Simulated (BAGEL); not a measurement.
**A workflow on GaSiH7O (SMILES [SiH3][OH+][GaH3-])**

Wanted: a single-point energy (HF/6-31G*), then a single-point energy (NEVPT2(2,2)/6-31G*) of GaSiH7O. 

The calculation is run with BAGEL 1.2.2.

2 further runs of the same task are left out: 2 set aside as unsound or not needed.

## 1. The structure to begin with

GaSiH7O has 10 atoms, charge 0, and is taken as a singlet. SMILES: `[SiH3][OH+][GaH3-]`. The O2–H7 distance was set to 2.209 Å, away from the relaxed value. At this shape a bond of the SMILES string is far longer than usual.

Bond lengths: Si1–O2 1.685 Å, O2–Ga3 2.176 Å, Si1–H4 1.485 Å, Si1–H5 1.480 Å, Si1–H6 1.475 Å, Ga3–H8 1.571 Å, Ga3–H9 1.583 Å, Ga3–H10 1.578 Å. Some angles: Si1–O2–Ga3 118.1°, O2–Si1–H4 106.7°, O2–Si1–H5 110.5°, O2–Si1–H6 105.9°, O2–Ga3–H8 100.1°, O2–Ga3–H9 92.2°, O2–Ga3–H10 95.6°, H4–Si1–H5 110.0°, H4–Si1–H6 111.6°, H5–Si1–H6 112.0°.

## 2. A single-point energy at HF/6-31G(d) (density fitting with svp-jkfit, spherical functions) (run 1)

Contents of calc.json:

```json
{ "bagel": [

{
  "title": "molecule",
  "basis": "6-31gs.json",
  "df_basis": "svp-jkfit",
  "angstrom": true,
  "geometry": [
    { "atom": "Si", "xyz": [       0.232491,       1.695503,      -1.175683 ] },
    { "atom": "O", "xyz": [      -0.055009,       0.781703,       0.211117 ] },
    { "atom": "Ga", "xyz": [       1.599291,       0.464403,       1.588817 ] },
    { "atom": "H", "xyz": [      -1.049909,       1.755403,      -1.921383 ] },
    { "atom": "H", "xyz": [       1.273191,       1.056103,      -2.011283 ] },
    { "atom": "H", "xyz": [       0.647591,       3.028603,      -0.700883 ] },
    { "atom": "H", "xyz": [      -1.323900,      -1.014800,       0.010100 ] },
    { "atom": "H", "xyz": [       1.023791,       1.162003,       2.873917 ] },
    { "atom": "H", "xyz": [       2.602791,       1.268903,       0.666217 ] },
    { "atom": "H", "xyz": [       1.587491,      -1.110197,       1.484517 ] }
  ]
},

{ "title": "hf", "charge": 0 },

{ "title": "print", "file": "orbitals.molden", "orbitals": true }

]}
```

The basis set 6-31G* is read from a file made from the Basis Set Exchange's data (not shown).

The run is started by

```bash
$ BAGEL_NUM_THREADS=1 BAGEL calc.json > calc.out
```

What it wrote:

```text
* using 1 threads per process

  ===============================================================
  ===============================================================

  *** Geometry ***

  { "atom" : "Si", "xyz" : [      0.439344,      3.204036,     -2.221719 ] },
  { "atom" : "O", "xyz" : [     -0.103952,      1.477205,      0.398953 ] },
  { "atom" : "Ga", "xyz" : [      3.022222,      0.877594,      3.002429 ] },
  { "atom" : "H", "xyz" : [     -1.984040,      3.317231,     -3.630888 ] },
  { "atom" : "H", "xyz" : [      2.405982,      1.995745,     -3.800774 ] },
  { "atom" : "H", "xyz" : [      1.223770,      5.723230,     -1.324477 ] },
  { "atom" : "H", "xyz" : [     -2.501808,     -1.917694,      0.019086 ] },
  { "atom" : "H", "xyz" : [      1.934685,      2.195867,      5.430916 ] },
  { "atom" : "H", "xyz" : [      4.918562,      2.397879,      1.258968 ] },
  { "atom" : "H", "xyz" : [      2.999923,     -2.097968,      2.805331 ] },

  Number of auxiliary basis functions:      597

  Since a DF basis is specified, we compute 2- and 3-index integrals:
    o Being stored without compression. Storage requirement is 0.029 GB

  Number of basis functions:       78
  Number of electrons      :       60

    * METHOD: MOLECULE                             0.41

  *** RHF ***

  === Nuclear Repulsion ===
   250.8597999870

      * DIIS with orbital gradients will be used.

  === RHF iteration (6-31gs.json) ===
      0      -2290.26152372          0.02215396           0.10
      1      -2289.99235595          0.03510875           0.10
      2      -2290.55490129          0.00254521           0.10
      3      -2290.56103304          0.00141500           0.10
      4      -2290.56238753          0.00064248           0.10
      5      -2290.56278008          0.00027934           0.10
      6      -2290.56286622          0.00009702           0.10
      7      -2290.56288086          0.00003818           0.10
      8      -2290.56288376          0.00002216           0.10
      9      -2290.56288456          0.00001610           0.10
     10      -2290.56288619          0.00000769           0.10
     11      -2290.56288657          0.00000370           0.10
     12      -2290.56288664          0.00000194           0.10
     13      -2290.56288665          0.00000069           0.10
     14      -2290.56288665          0.00000021           0.10
     15      -2290.56288665          0.00000007           0.10
     16      -2290.56288665          0.00000003           0.10
     17      -2290.56288665          0.00000002           0.10
     18      -2290.56288665          0.00000002           0.10
     19      -2290.56288665          0.00000001           0.10
     20      -2290.56288665          0.00000001           0.10
    * SCF iteration converged.

    * Permanent dipole moment:
           (    1.468291,     0.665774,     1.184925) a.u.

    * METHOD: HF                                   2.32

    * METHOD: PRINT                                0.01

  ===============================================================
```

It took 2.9 s on 1 thread of Arm Neoverse V1, shared host; peak memory 0.15 GiB.

## 3. A single-point energy at NEVPT2(2,2)/6-31G(d) (density fitting with svp-jkfit, spherical functions) (run 2)

Contents of input.json:

```json
{ "bagel": [

{
  "title": "molecule",
  "basis": "6-31gs.json",
  "df_basis": "svp-jkfit",
  "angstrom": true,
  "geometry": [
    { "atom": "Si", "xyz": [    0.232491,    1.695503,   -1.175683 ] },
    { "atom": "O", "xyz": [   -0.055009,    0.781703,    0.211117 ] },
    { "atom": "Ga", "xyz": [    1.599291,    0.464403,    1.588817 ] },
    { "atom": "H", "xyz": [   -1.049909,    1.755403,   -1.921383 ] },
    { "atom": "H", "xyz": [    1.273191,    1.056103,   -2.011283 ] },
    { "atom": "H", "xyz": [    0.647591,    3.028603,   -0.700883 ] },
    { "atom": "H", "xyz": [   -1.323900,   -1.014800,    0.010100 ] },
    { "atom": "H", "xyz": [    1.023791,    1.162003,    2.873917 ] },
    { "atom": "H", "xyz": [    2.602791,    1.268903,    0.666217 ] },
    { "atom": "H", "xyz": [    1.587491,   -1.110197,    1.484517 ] }
  ]
},
{ "title": "hf" },
{ "title": "nevpt2", "nstate": 1, "nact": 2, "nclosed": 29, "active": [28, 31], "maxiter": 200, "natocc": true, "ncore": 15 },
{ "title": "print", "file": "orbitals.molden", "orbitals": true }

]}
```

The basis set 6-31G* is read from a file made from the Basis Set Exchange's data (not shown).

The run is started by

```bash
$ BAGEL_NUM_THREADS=1 BAGEL input.json > input.out
```

What it wrote:

```text
* using 1 threads per process

  ===============================================================
  ===============================================================

  *** Geometry ***

  { "atom" : "Si", "xyz" : [      0.439344,      3.204036,     -2.221719 ] },
  { "atom" : "O", "xyz" : [     -0.103952,      1.477205,      0.398953 ] },
  { "atom" : "Ga", "xyz" : [      3.022222,      0.877594,      3.002429 ] },
  { "atom" : "H", "xyz" : [     -1.984040,      3.317231,     -3.630888 ] },
  { "atom" : "H", "xyz" : [      2.405982,      1.995745,     -3.800774 ] },
  { "atom" : "H", "xyz" : [      1.223770,      5.723230,     -1.324477 ] },
  { "atom" : "H", "xyz" : [     -2.501808,     -1.917694,      0.019086 ] },
  { "atom" : "H", "xyz" : [      1.934685,      2.195867,      5.430916 ] },
  { "atom" : "H", "xyz" : [      4.918562,      2.397879,      1.258968 ] },
  { "atom" : "H", "xyz" : [      2.999923,     -2.097968,      2.805331 ] },

  Number of auxiliary basis functions:      597

  Since a DF basis is specified, we compute 2- and 3-index integrals:
    o Being stored without compression. Storage requirement is 0.029 GB

  Number of basis functions:       78
  Number of electrons      :       60

    * METHOD: MOLECULE                             0.41

  *** RHF ***

  === Nuclear Repulsion ===
   250.8597999870

      * DIIS with orbital gradients will be used.

  === RHF iteration (6-31gs.json) ===
      0      -2290.26152372          0.02215396           0.10
      1      -2289.99235595          0.03510875           0.10
      2      -2290.55490129          0.00254521           0.10
      3      -2290.56103304          0.00141500           0.10
      4      -2290.56238753          0.00064248           0.10
      5      -2290.56278008          0.00027934           0.10
      6      -2290.56286622          0.00009702           0.10
      7      -2290.56288086          0.00003818           0.10
      8      -2290.56288376          0.00002216           0.10
      9      -2290.56288456          0.00001610           0.10
     10      -2290.56288619          0.00000769           0.10
     11      -2290.56288657          0.00000370           0.10
     12      -2290.56288664          0.00000194           0.10
     13      -2290.56288665          0.00000069           0.10
     14      -2290.56288665          0.00000021           0.10
     15      -2290.56288665          0.00000007           0.10
     16      -2290.56288665          0.00000003           0.10
     17      -2290.56288665          0.00000002           0.10
     18      -2290.56288665          0.00000002           0.10
     19      -2290.56288665          0.00000001           0.10
     20      -2290.56288665          0.00000001           0.10
    * SCF iteration converged.

    * Permanent dipole moment:
           (    1.468291,     0.665774,     1.184925) a.u.

    * METHOD: HF                                   2.34

    * freezing 15 orbitals
  ---------------------------
      CASSCF calculation
  ---------------------------

    ==== Active orbitals : =====
         Orbital 28
         Orbital 31
    ============================

    * nstate   :      1
    * nclosed  :     29
    * nact     :      2
    * nvirt    :     47
  === CASSCF iteration (6-31gs.json) ===

    * Using the second-order algorithm

      0  0     -2290.59339288     5.55e-03      0.03

      1  0     -2290.65507020     6.10e-03      0.55

      2  0     -2290.67620737     1.60e-03      0.55

      3  0     -2290.67766441     5.65e-04      0.57

      4  0     -2290.67781289     2.05e-04      0.55

      5  0     -2290.67783217     7.53e-05      0.57

      6  0     -2290.67783482     2.80e-05      0.55

      7  0     -2290.67783520     1.05e-05      0.57

      8  0     -2290.67783525     3.96e-06      0.55

      9  0     -2290.67783526     1.49e-06      0.57

     10  0     -2290.67783526     5.62e-07      0.55

     11  0     -2290.67783526     2.12e-07      0.57

     12  0     -2290.67783526     8.00e-08      0.53

     13  0     -2290.67783526     3.02e-08      0.55

     14  0     -2290.67783526     1.14e-08      0.50

     15  0     -2290.67783526     4.30e-09      0.49

    * Second-order optimization converged. *

     guess   0:   closed 1.                   open ..

  === FCI iteration ===

      0  0     -2290.53472209     1.18e-01      0.00
      1  0     -2290.64959466     4.95e-02      0.00
      2  0 *   -2290.67783526     8.96e-16      0.00

     * ci vector, state   0, <S^2> = 0.0000
       2.     0.8463577721
       .2    -0.5326147967

  === DF-NEVPT2 calculation ===

    * 3-index integral transformation done
    * assembly done

      NEVPT2 correlation energy:   -0.4662292604      0.14

          (+0)     -0.4044409828
          (+0)'    -0.0128951898
          (+1)     -0.0114122482
          (+1)'    -0.0000000000
          (+2)     -0.0001518609
          (-1)     -0.0368183687
          (-1)'     0.0000000000
          (-2)     -0.0005106101

      NEVPT2 total energy:       -2291.1440645196

    * METHOD: NEVPT2                               8.80

    * METHOD: PRINT                                0.01

  ===============================================================
```

It took 12 s on 1 thread of Arm Neoverse V1, shared host; peak memory 0.15 GiB.

## 4. Outcome

| quantity | value |
| --- | --- |
| run 1, HF/6-31G*: total energy | -2290.56289 Eh |
| run 1, HF/6-31G*: dipole moment | 5.09 D |
| run 1, HF/6-31G*: HOMO energy | -10.44 eV |
| run 1, HF/6-31G*: LUMO energy | -3.38 eV |
| run 1, HF/6-31G*: HOMO–LUMO gap | 7.06 eV |
| run 2, NEVPT2(2,2)/6-31G*: total energy | -2291.14406 Eh |
